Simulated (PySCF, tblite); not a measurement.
# C15H22O3: electronic excitations, NMR shifts

What do calculations give for the electronic excitations, NMR shifts of C15H22O3 (`CC[C@@H](C)c1ccc(OC(=O)OC(C)(C)C)cc1`)?

Programs: tblite 0.8.0 and PySCF 2.14.0, with routines of our own; each step states its level. All values are computed. Atoms count from 0.

### 1 The system as given

40 atoms, charge 0, multiplicity 1; geometry from: force field, distance geometry or constructed start.

### 2 Relaxing the molecule with GFN2-xTB

Job settings and geometry (Å):

```
{"job": {"kind": "relax", "xc": "GFN2-xTB", "basis": "xTB"}, "charge": 0, "multiplicity": 1}
C     -5.062900     1.965000    -0.470200
C     -5.039900     0.493500    -0.853600
C     -4.155900    -0.359800     0.098900
C     -4.324800    -1.844400    -0.226500
C     -2.693500     0.035100     0.069000
C     -2.069000     0.478000     1.240900
C     -0.718700     0.845200     1.237600
C      0.011300     0.753400     0.059200
O      1.344100     1.156400     0.041800
C      2.225300     0.127200     0.309600
O      1.943700    -1.038900     0.538400
O      3.478500     0.647800     0.263600
C      4.636700    -0.185900     0.507700
C      5.843000     0.761700     0.362300
C      4.760600    -1.281400    -0.557600
C      4.629300    -0.759000     1.930600
C     -0.590600     0.335600    -1.126400
C     -1.939300    -0.033400    -1.119900
H     -5.761500     2.508200    -1.119500
H     -4.079700     2.431500    -0.571500
H     -5.406800     2.103800     0.565900
H     -6.066800     0.113000    -0.816100
H     -4.697700     0.399100    -1.879500
H     -4.544600    -0.214300     1.116900
H     -4.023300    -2.080500    -1.246500
H     -5.374700    -2.157200    -0.098500
H     -3.715800    -2.460400     0.453400
H     -2.626700     0.544300     2.174800
H     -0.245300     1.192000     2.151800
H      5.862900     1.222600    -0.626600
H      6.794800     0.243100     0.524500
H      5.769000     1.587600     1.084900
H      3.969700    -2.035300    -0.466400
H      5.722700    -1.813300    -0.473900
H      4.681000    -0.863500    -1.569300
H      3.837200    -1.496600     2.060100
H      4.454800     0.032200     2.657300
H      5.581600    -1.249200     2.158800
H     -0.017900     0.282800    -2.048700
H     -2.401000    -0.362300    -2.045100
```

On the command line:

```
$ OMP_NUM_THREADS=1 python large_run.py task.json out
```

One launch serves the whole session: the jobs run in the order shown.

Output:

```text
step      E/eV     max force
  0   -1512.50268    2.285
  1   -1512.63304    1.581
  2   -1512.65845    1.232
  3   -1512.67905    0.295
  4   -1512.69152    0.257
  5   -1512.69808    0.246
  6   -1512.70281    0.197
  7   -1512.70646    0.108
  8   -1512.70948    0.144
  9   -1512.71248    0.166
 10   -1512.71554    0.122
 11   -1512.71793    0.075
 12   -1512.71879    0.055
 13   -1512.72030    0.162
 14   -1512.72096    0.103
 15   -1512.72185    0.161
 16   -1512.72330    0.156
 17   -1512.72394    0.075
 18   -1512.72462    0.052
 19   -1512.72530    0.113
 20   -1512.72627    0.133
 21   -1512.72738    0.093
 22   -1512.72854    0.072
 23   -1512.72951    0.065
 24   -1512.73022    0.077
 25   -1512.73065    0.044
 26   -1512.73090    0.043
 27   -1512.73109    0.043
 28   -1512.73130    0.045
 29   -1512.73154    0.041
 30   -1512.73180    0.026
 31   -1512.73205    0.039
 32   -1512.73232    0.041
 33   -1512.73258    0.036
 34   -1512.73281    0.035
 35   -1512.73299    0.030
 36   -1512.73312    0.023
 37   -1512.73323    0.021
 38   -1512.73332    0.020
```

The steps of the relaxation:

| step | energy from step 0 (eV) | largest force (eV/Å) |
| --- | --- | --- |
| 0 | 0.0000 | 2.2850 |
| 1 | -0.1304 | 1.5811 |
| 2 | -0.1558 | 1.2316 |
| 3 | -0.1764 | 0.2949 |
| 4 | -0.1888 | 0.2568 |
| 5 | -0.1954 | 0.2456 |
| 6 | -0.2001 | 0.1972 |
| 7 | -0.2038 | 0.1083 |
| 8 | -0.2068 | 0.1443 |
| 10 | -0.2129 | 0.1224 |
| 12 | -0.2161 | 0.0552 |
| 15 | -0.2192 | 0.1603 |
| 17 | -0.2213 | 0.0744 |
| 19 | -0.2226 | 0.1135 |
| 22 | -0.2259 | 0.0718 |
| 24 | -0.2275 | 0.0768 |
| 26 | -0.2282 | 0.0436 |
| 29 | -0.2289 | 0.0406 |
| 31 | -0.2294 | 0.0393 |
| 34 | -0.2301 | 0.0349 |
| 35 | -0.2303 | 0.0300 |
| 36 | -0.2304 | 0.0230 |
| 37 | -0.2305 | 0.0206 |
| 38 | -0.2306 | 0.0198 |

Distances of close pairs at the start and the end, largest changes first:

```
   bond  before (Å)  after (Å)  change (Å)
  O8–C9       1.381      1.341      -0.040
 C9–O11       1.358      1.323      -0.035
 C9–O10       1.221      1.199      -0.023
  C1–C2       1.555      1.535      -0.020
 C4–C17       1.410      1.390      -0.019
C16–C17       1.398      1.382      -0.016
  C5–C6       1.399      1.383      -0.016
C14–H33       1.103      1.086      -0.016
```

The end geometry stands in the next job.

### 3 Electronic excitations: TDA PBE0/def2-SVP

Job settings and geometry (Å):

```
{"job": {"kind": "uv", "basis": "def2-SVP", "grid": 1, "kgrid": 0, "vcut": 1.5, "nstates": 6, "ntriplets": 2, "tda": true, "delta": [], "pop": true, "xc": "PBE0"}, "charge": 0, "multiplicity": 1}
C     -5.012236     1.971975    -0.462085
C     -5.004669     0.498321    -0.850419
C     -4.149704    -0.346272     0.103917
C     -4.274861    -1.837638    -0.222139
C     -2.696832     0.058354     0.073181
C     -2.059907     0.483982     1.231728
C     -0.715830     0.809926     1.232517
C      0.006707     0.715688     0.055455
O      1.359620     1.074614     0.039446
C      2.240108     0.098908     0.308294
O      1.945776    -1.038997     0.543889
O      3.448242     0.634901     0.259638
C      4.626340    -0.179570     0.499453
C      5.784027     0.807249     0.352413
C      4.722233    -1.285246    -0.550841
C      4.588568    -0.760377     1.912111
C     -0.608435     0.297480    -1.113233
C     -1.952020    -0.025262    -1.097731
H     -5.656498     2.537834    -1.131823
H     -4.007741     2.386535    -0.515373
H     -5.380333     2.096128     0.554509
H     -6.027613     0.114521    -0.832346
H     -4.631073     0.394806    -1.870400
H     -4.527697    -0.188291     1.120261
H     -3.961425    -2.038834    -1.243495
H     -5.305518    -2.166069    -0.106867
H     -3.647157    -2.421016     0.447911
H     -2.618343     0.550408     2.154225
H     -0.223071     1.131001     2.137343
H      5.775008     1.244036    -0.642215
H      6.730349     0.299137     0.510908
H      5.682850     1.608480     1.078957
H      3.896856    -1.983726    -0.442250
H      5.658460    -1.823063    -0.430324
H      4.689362    -0.854630    -1.549423
H      3.764222    -1.460950     2.012485
H      4.462276     0.037528     2.640523
H      5.520397    -1.279624     2.117331
H     -0.031306     0.222000    -2.022129
H     -2.419131    -0.360430    -2.011423
```

Level: TDA PBE0/def2-SVP, vertical, gas phase, core orbitals frozen in the response, virtual orbitals cut by energy.

Output:

```text
start: PBE on a coarse grid of 31408 points
cycle   1  E = -808.3571894098  dE =  2.223e+00  |g| = 1.316e+00  |ddm| = 7.290e+00
cycle   2  E = -807.3658511112  dE =  9.913e-01  |g| = 2.537e+00  |ddm| = 3.712e+00
cycle   3  E = -808.6363992633  dE = -1.271e+00  |g| = 7.111e-01  |ddm| = 2.783e+00
cycle   4  E = -808.7433329652  dE = -1.069e-01  |g| = 1.471e-01  |ddm| = 8.027e-01
cycle   5  E = -808.7463591320  dE = -3.026e-03  |g| = 7.526e-02  |ddm| = 1.723e-01
cycle   6  E = -808.7475356211  dE = -1.176e-03  |g| = 1.738e-02  |ddm| = 8.958e-02
cycle   7  E = -808.7475885237  dE = -5.290e-05  |g| = 1.058e-02  |ddm| = 3.339e-02
cycle   8  E = -808.7476170224  dE = -2.850e-05  |g| = 2.341e-03  |ddm| = 1.396e-02
final grid: 134816 points
cycle   9  E = -809.0265991837  dE = -8.948e-03  |g| = 7.290e-02  |ddm| = 1.002e+00
cycle  10  E = -809.0259432697  dE =  6.559e-04  |g| = 9.433e-02  |ddm| = 1.498e-01
cycle  11  E = -809.0277056002  dE = -1.762e-03  |g| = 1.136e-02  |ddm| = 8.075e-02
cycle  12  E = -809.0277240462  dE = -1.845e-05  |g| = 4.458e-03  |ddm| = 1.294e-02
cycle  13  E = -809.0277298948  dE = -5.849e-06  |g| = 1.509e-03  |ddm| = 5.113e-03
cycle  14  E = -809.0277312994  dE = -1.405e-06  |g| = 2.885e-04  |ddm| = 1.894e-03
cycle  15  E = -809.0277316530  dE = -3.536e-07  |g| = 8.125e-05  |ddm| = 4.327e-04
converged SCF energy = -809.0277316530

Static polarisability (au): isotropic 165.981, principal 129.225 148.691 220.029

Singlet excitations
state   eV       nm        f      main configurations
  1   5.5196    224.6   0.00627   H->L 0.58, H-1->L+1 0.34
  2   6.4195    193.1   0.10547   H->L+1 0.60, H-1->L 0.29
  3   6.8255    181.6   0.00093   H-2->L 0.78, H-2->L+2 0.20
  4   7.0009    177.1   0.01474   H-2->L+1 0.75, H-2->L+2 0.15
  5   7.0849    175.0   0.00265   H-2->L+2 0.51, H-2->L+1 0.22, H-2->L 0.15
  6   7.2161    171.8   0.00715   H->L+2 0.84, H-2->L+2 0.11

Triplet excitations (Tamm-Dancoff, eV): 4.1238 4.6519
```

Run time: 90 s. Hardware: 1 thread of Arm Neoverse N1, shared host; peak memory 0.6 GiB.

Frontier orbitals and where they lie:

| orbital | eV | atoms |
| --- | --- | --- |
| HOMO−4 | -8.84 | O8 40 %, O10 18 %, C7 6 % |
| HOMO−3 | -8.58 | O11 40 %, O10 24 %, C12 10 % |
| HOMO−2 | -8.02 | O10 62 %, O11 12 %, O8 7 % |
| HOMO−1 | -7.42 | C16 25 %, C5 24 %, C6 23 % |
| HOMO | -6.93 | C4 26 %, C7 25 %, C17 10 % |
| LUMO | -0.21 | C17 28 %, C6 27 %, C16 16 % |
| LUMO+1 | -0.01 | C4 27 %, C7 27 %, C5 15 % |
| LUMO+2 | 1.36 | C9 52 %, O10 23 %, O11 9 % |
| LUMO+3 | 1.76 | H30 13 %, H33 13 %, H37 13 % |

With each of the 6 states as a Gaussian band of 0.4 eV half-width at 1/e, the curve within the window shown has maxima at 193 nm (ε 4,400) L/(mol cm). Beyond the last state computed it falls off for lack of states. The curve at chosen wavelengths:

```json
{"nm": "165", "ε (L/mol/cm)": "316"}
{"nm": "168", "ε (L/mol/cm)": "565"}
{"nm": "172", "ε (L/mol/cm)": "941"}
{"nm": "175", "ε (L/mol/cm)": "1227"}
{"nm": "179", "ε (L/mol/cm)": "1725"}
{"nm": "182", "ε (L/mol/cm)": "2306"}
{"nm": "186", "ε (L/mol/cm)": "3319"}
{"nm": "189", "ε (L/mol/cm)": "4007"}
{"nm": "193", "ε (L/mol/cm)": "4373"}
{"nm": "196", "ε (L/mol/cm)": "4101"}
{"nm": "200", "ε (L/mol/cm)": "3194"}
{"nm": "203", "ε (L/mol/cm)": "2371"}
{"nm": "207", "ε (L/mol/cm)": "1419"}
{"nm": "210", "ε (L/mol/cm)": "918"}
{"nm": "214", "ε (L/mol/cm)": "531"}
{"nm": "217", "ε (L/mol/cm)": "392"}
{"nm": "221", "ε (L/mol/cm)": "313"}
{"nm": "224", "ε (L/mol/cm)": "286"}
{"nm": "228", "ε (L/mol/cm)": "254"}
{"nm": "231", "ε (L/mol/cm)": "224"}
{"nm": "235", "ε (L/mol/cm)": "177"}
{"nm": "238", "ε (L/mol/cm)": "140"}
{"nm": "242", "ε (L/mol/cm)": "96"}
{"nm": "245", "ε (L/mol/cm)": "68"}
{"nm": "249", "ε (L/mol/cm)": "41"}
{"nm": "252", "ε (L/mol/cm)": "27"}
```

Leading natural transition orbitals of singlet state 2: the hole lies on C4, C7 about 22 % each; C6, C17 about 11 % each; O8 7 %; the particle on C4, C7 about 24 % each; C6, C17 about 10 % each.

Leading natural transition orbitals of singlet state 1: the hole lies on C4, C7 about 24 % each; C5, C16 about 9 % each; C6, C17 about 7 % each; the particle on 4 C atoms about 18 % each.

Further results of this job:

```
           property  computed
  dipole moment (D)      0.23
polarisability (Å³)     24.60
 HOMO–LUMO gap (eV)      6.72
      −ε(HOMO) (eV)      6.93
```

The fields below are evaluated on a grid from the run's orbitals.

Frontier orbitals at PBE0/def2-SVP, with the share of their density that lies nearest to each atom:

```csv
orbital,energy (eV),lies on
HOMO,-6.93,"C4, C7 about 24 % each; C5, C6, C17 about 8 % each; C16 6 %"
LUMO,-0.21,"C6, C17 about 21 % each; C5, C16 about 13 % each"
```

ELF in a plane through or near 13 of the atoms.

Ten even steps from '0' (0.00) to '9' (1.00):
```
0000000000000000000000000000
0000000000000000000000000000
0000000000000000000000000000
0000010000000000000100000000
0000498100000000001842100000
0000699101043011001975410000
0000498056088152000981610000
0026666088087472010351400000
0079928365476332044068400000
0079957387253462275262893000
0028615432440573595482997000
0000017820662144682343996000
0000597580563022530220140000
0000998891341001201851000000
0000894795000000006982000000
0000261394000000007981000000
0000000010000000002730000000
0000000000000000000000000000
0000000000000000000000000000
0000000000000000000000000000
```
The map spans 18.6 Å across and 10.0 Å up, centred on the molecule. Atoms in the plane (x, y in Å): C0 (5.1, 1.6), C1 (5.1, 0.1), C7 (0.0, 0.7), O8 (-1.3, 1.1), C9 (-2.2, 0.2), O11 (-3.4, 0.7), C12 (-4.6, 0.1), C13 (-5.7, 1.0), H21 (6.1, -0.3), H24 (4.0, -2.4), H30 (-6.7, 0.6), H31 (-5.7, 2.0), H32 (-3.9, -1.9).

log10 of the density (e/Å³) in the same plane.

Ten even steps from ' ' (-4.0) to '@' (1.0):
```
                                                        
                                                        
          ..                          ....::..          
        ::--::..            ....    ::--------::..      
      ::==++==--::..::----------::::--++++**++==::      
    ..--++****==--====++++======----==**####**==::      
    ::==**%%##++****++####****++======**%%@@##++--..    
  ..--++##%%##**##%%**%%@@####**++++++**##%%##++::..    
  ..==**%%%%%%##@@@@##%%@@%%%%********++##%%##++--..    
  ..==**####%%@@%%%%@@%%####%%####%%##**%%@@##**--..    
  ..--++****##@@####%%##****######%%####%%%%%%##==::    
    ::--==**##%%****####**++****####**########**--..    
      ::++####%%##++****++====++****++****++++==::..    
      ::++######%%++++++==----======++####++==--..      
      ::==++****##++----::....::----**%%##++==::        
      ..--====++++==::..      ....--++##**++--..        
        ..::::----::              ::==++==--::..        
              ....                  ::--::::..          
                                      ....              
                                                        
```
The map spans 18.6 Å across and 10.0 Å up, centred on the molecule. Atoms in the plane (x, y in Å): C0 (5.1, 1.6), C1 (5.1, 0.1), C7 (0.0, 0.7), O8 (-1.3, 1.1), C9 (-2.2, 0.2), O11 (-3.4, 0.7), C12 (-4.6, 0.1), C13 (-5.7, 1.0), H21 (6.1, -0.3), H24 (4.0, -2.4), H30 (-6.7, 0.6), H31 (-5.7, 2.0), H32 (-3.9, -1.9).

On the surface of density 0.002 e/bohr³ the electrostatic potential runs from -1.66 V near O10 to 0.83 V near H39.

### 4 NMR shifts: GIAO KT3/pcSseg-1

The job, as its differences from that of step 3:

```diff
@@ -1,2 +1,2 @@
-{"job": {"kind": "uv", "basis": "def2-SVP", "grid": 1, "kgrid": 0, "vcut": 1.5, "nstates": 6, "ntriplets": 2, "tda": true, "delta": [], "pop": true, "xc": "PBE0"}, "charge": 0, "multiplicity": 1}
+{"job": {"kind": "nmr", "xc": "KT3", "basis": "pcSseg-1", "pop": false}, "charge": 0, "multiplicity": 1}
 C     -5.012236     1.971975    -0.462085
```

Level: GIAO KT3/pcSseg-1 NMR shielding, non-relativistic, gas phase.

Output:

```text
start: PBE on a coarse grid of 31408 points
cycle   1  E = -808.8470458626  dE =  2.350e+00  |g| = 1.380e+00  |ddm| = 5.904e+00
cycle   2  E = -807.8267814901  dE =  1.020e+00  |g| = 2.617e+00  |ddm| = 3.011e+00
cycle   3  E = -809.1418407516  dE = -1.315e+00  |g| = 7.298e-01  |ddm| = 2.277e+00
cycle   4  E = -809.2493757054  dE = -1.075e-01  |g| = 1.577e-01  |ddm| = 6.905e-01
cycle   5  E = -809.2525520674  dE = -3.176e-03  |g| = 8.114e-02  |ddm| = 1.452e-01
cycle   6  E = -809.2538551933  dE = -1.303e-03  |g| = 1.905e-02  |ddm| = 7.704e-02
cycle   7  E = -809.2539150296  dE = -5.984e-05  |g| = 1.182e-02  |ddm| = 3.094e-02
cycle   8  E = -809.2539502453  dE = -3.522e-05  |g| = 2.477e-03  |ddm| = 1.296e-02
final grid: 286367 points
cycle   9  E = -823.0131283608  dE = -4.071e-02  |g| = 1.824e-01  |ddm| = 7.400e-01
cycle  10  E = -823.0013781701  dE =  1.175e-02  |g| = 3.150e-01  |ddm| = 3.706e-01
cycle  11  E = -823.0187139627  dE = -1.734e-02  |g| = 2.046e-02  |ddm| = 2.367e-01
cycle  12  E = -823.0187832530  dE = -6.929e-05  |g| = 1.071e-02  |ddm| = 2.295e-02
cycle  13  E = -823.0188028594  dE = -1.961e-05  |g| = 4.122e-03  |ddm| = 1.071e-02
cycle  14  E = -823.0188065453  dE = -3.686e-06  |g| = 7.137e-04  |ddm| = 3.681e-03
cycle  15  E = -823.0188062945  dE =  2.508e-07  |g| = 3.893e-04  |ddm| = 9.490e-04
cycle  16  E = -823.0188066884  dE = -3.940e-07  |g| = 1.295e-04  |ddm| = 5.726e-04
cycle  17  E = -823.0188059070  dE =  7.814e-07  |g| = 4.758e-05  |ddm| = 1.957e-04
converged SCF energy = -823.0188059070

GIAO shielding tensors (ppm)
atom      isotropic    diamagn.    paramagn.     s11        s22        s33       span
  0 C      168.311     245.525     -77.213    156.623    165.296    183.014     26.391
  1 C      147.849     248.135    -100.286    138.880    139.125    165.543     26.663
  2 C      136.105     245.771    -109.666    128.662    135.449    144.203     15.541
  3 C      157.303     247.438     -90.135    141.252    149.285    181.372     40.121
  4 C       46.282     268.179    -221.897    -34.149      3.259    169.737    203.885
  5 C       60.274     255.965    -195.691    -33.427     62.638    151.611    185.038
  6 C       67.236     256.556    -189.320    -16.867     57.928    160.647    177.514
  7 C       36.705     262.308    -225.603    -44.468     51.018    103.567    148.035
  8 O      113.130     410.563    -297.433     32.307    104.937    202.147    169.840
  9 C       34.026     259.115    -225.088    -45.827     53.140     94.766    140.593
 10 O       29.602     407.343    -377.741    -92.785    -82.380    263.972    356.758
 11 O      132.253     406.896    -274.643     45.367    174.396    176.996    131.630
 12 C      102.478     232.034    -129.556     78.023     80.047    149.364     71.342
 13 C      153.370     246.266     -92.896    136.051    139.500    184.559     48.508
 14 C      158.842     248.454     -89.612    139.972    150.960    185.593     45.620
 15 C      158.841     247.794     -88.953    140.136    150.849    185.538     45.402
 16 C       66.753     256.833    -190.079    -18.603     57.015    161.847    180.451
 17 C       66.247     258.298    -192.051    -29.159     53.316    174.585    203.744
 18 H       30.691      24.013       6.678     26.078     27.606     38.389     12.311
 19 H       31.005      33.097      -2.092     25.840     33.182     33.993      8.153
 20 H       31.059      28.006       3.054     27.080     29.117     36.981      9.901
 21 H       29.995      26.313       3.682     25.360     29.180     35.445     10.084
 22 H       30.185      32.269      -2.084     26.724     29.846     33.986      7.262
 23 H       29.416      35.282      -5.866     26.737     28.453     33.060      6.323
 24 H       30.542      32.470      -1.928     26.702     30.015     34.909      8.207
 25 H       30.414      27.668       2.746     26.400     27.446     37.395     10.995
 26 H       30.419      32.608      -2.189     26.267     29.118     35.873      9.607
 27 H       24.583      37.692     -13.109     20.985     23.833     28.931      7.946
 28 H       24.778      37.048     -12.269     20.795     24.655     28.884      8.089
 29 H       30.217      29.759       0.458     26.867     28.280     35.503      8.636
 30 H       30.701      25.932       4.769     27.353     28.266     36.484      9.131
 31 H       30.218      29.505       0.713     26.882     28.265     35.507      8.624
 32 H       28.848      32.870      -4.022     23.768     30.057     32.719      8.951
 33 H       30.790      28.826       1.964     27.104     28.488     36.777      9.672
 34 H       30.610      32.425      -1.815     27.614     28.346     35.870      8.256
 35 H       28.824      32.356      -3.532     23.702     30.062     32.707      9.005
 36 H       30.613      31.624      -1.012     27.625     28.327     35.886      8.261
 37 H       30.792      28.283       2.508     27.114     28.480     36.782      9.668
 38 H       24.677      37.732     -13.055     20.640     24.434     28.958      8.318
 39 H       24.468      38.141     -13.673     20.469     22.568     30.367      9.899
```

It took 81 s on 1 thread of Arm Neoverse N1, shared host; peak memory 0.59 GiB.

The references, computed at this level on geometries of the same kind, shield at (ppm): ¹H TMS 31.76, ¹³C TMS 184.7, ¹⁷O H2O 330.8. Their shielding less the atom's gives the shift. The references are single molecules in the gas phase, so shifts against H2O, NH3 or PH3 are not on the usual liquid scales. Atoms listed in one row are averaged.

| atoms | environment | σ (ppm) | δ (ppm) |
| --- | --- | --- | --- |
| C9 | carbonate carbon | 34.0 | 150.7 |
| C7 | aromatic carbon bearing oxygen | 36.7 | 148.0 |
| C4 | substituted aromatic carbon | 46.3 | 138.4 |
| C5, C17 | aromatic CH | 63.3 | 121.5 |
| C6, C16 | aromatic CH | 67.0 | 117.7 |
| C12 | fully substituted sp3 carbon bonded to O | 102.5 | 82.2 |
| C2 | sp3 CH on an aromatic ring | 136.1 | 48.6 |
| C1 | sp3 CH2 | 147.8 | 36.9 |
| C13, C14, C15 | methyl carbon | 157.0 | 27.7 |
| C3 | methyl carbon | 157.3 | 27.4 |
| C0 | methyl carbon | 168.3 | 16.4 |
| H27, H39 | hydrogen on an aromatic CH | 24.53 | 7.23 |
| H28, H38 | hydrogen on an aromatic CH | 24.73 | 7.03 |
| H23 | hydrogen on an sp3 CH on an aromatic ring | 29.42 | 2.34 |
| H21 | hydrogen on an sp3 CH2 | 30.00 | 1.76 |
| H29, H30, H31, H32, H33 and 4 more | hydrogen on a methyl carbon | 30.18 | 1.58 |
| H22 | hydrogen on an sp3 CH2 | 30.19 | 1.57 |
| H24, H25, H26 | hydrogen on a methyl carbon | 30.46 | 1.30 |
| H18, H19, H20 | hydrogen on a methyl carbon | 30.92 | 0.84 |
| O10 | carbonate carbonyl oxygen | 29.6 | 301.2 |
| O8 | carbonate alkoxy oxygen | 113.1 | 217.7 |
| O11 | carbonate alkoxy oxygen | 132.3 | 198.5 |

Ring of atoms C4, C5, C6, C7, C16, C17: NICS(0) -9.5, NICS(1) -10.5, NICS(1)zz -26.3 ppm.

### 5 What came out

| quantity | value |
| --- | --- |
| lowest singlet (PBE0/def2-SVP) | 5.52 eV (225 nm), f = 0.006 |
| brightest single state of those computed | state 2, 6.42 eV, f = 0.105 |
| lowest triplet | 4.12 eV |
| surface potential, least and greatest | -1.66 V and 0.83 V |
| ¹³C shifts against TMS (KT3/pcSseg-1, means over atoms taken as alike) | 150.7, 148.0, 138.4, 121.5, 117.7, 82.2, 48.6, 36.9, 27.7, 27.4, 16.4 ppm |
| ¹H shifts against TMS (KT3/pcSseg-1, means over atoms taken as alike) | 7.23, 7.03, 2.34, 1.76, 1.58, 1.57, 1.30, 0.84 ppm |
| ¹⁷O shifts against H2O (KT3/pcSseg-1) | 301.2, 217.7, 198.5 ppm |

What this shows: The first singlet state (HOMO→LUMO 0.58, HOMO−1→LUMO+1 0.34) lies at 5.52 eV and is weak; of the 6 states computed, the strongest absorption comes from state 2 at 6.42 eV. The lowest triplet lies 1.40 eV below the lowest singlet. C9 (carbonate carbon) lies farthest downfield among carbon, at 150.7 ppm; it is a carbonyl in resonance with an O or N lone pair, the region of acids, esters and amides. At KT3/pcSseg-1: The largest span, 357 ppm, is at O10, where the paramagnetic term is -378 ppm. NICS(1)zz of -26 ppm above the planar ring from C4 marks a diatropic (aromatic) ring current.
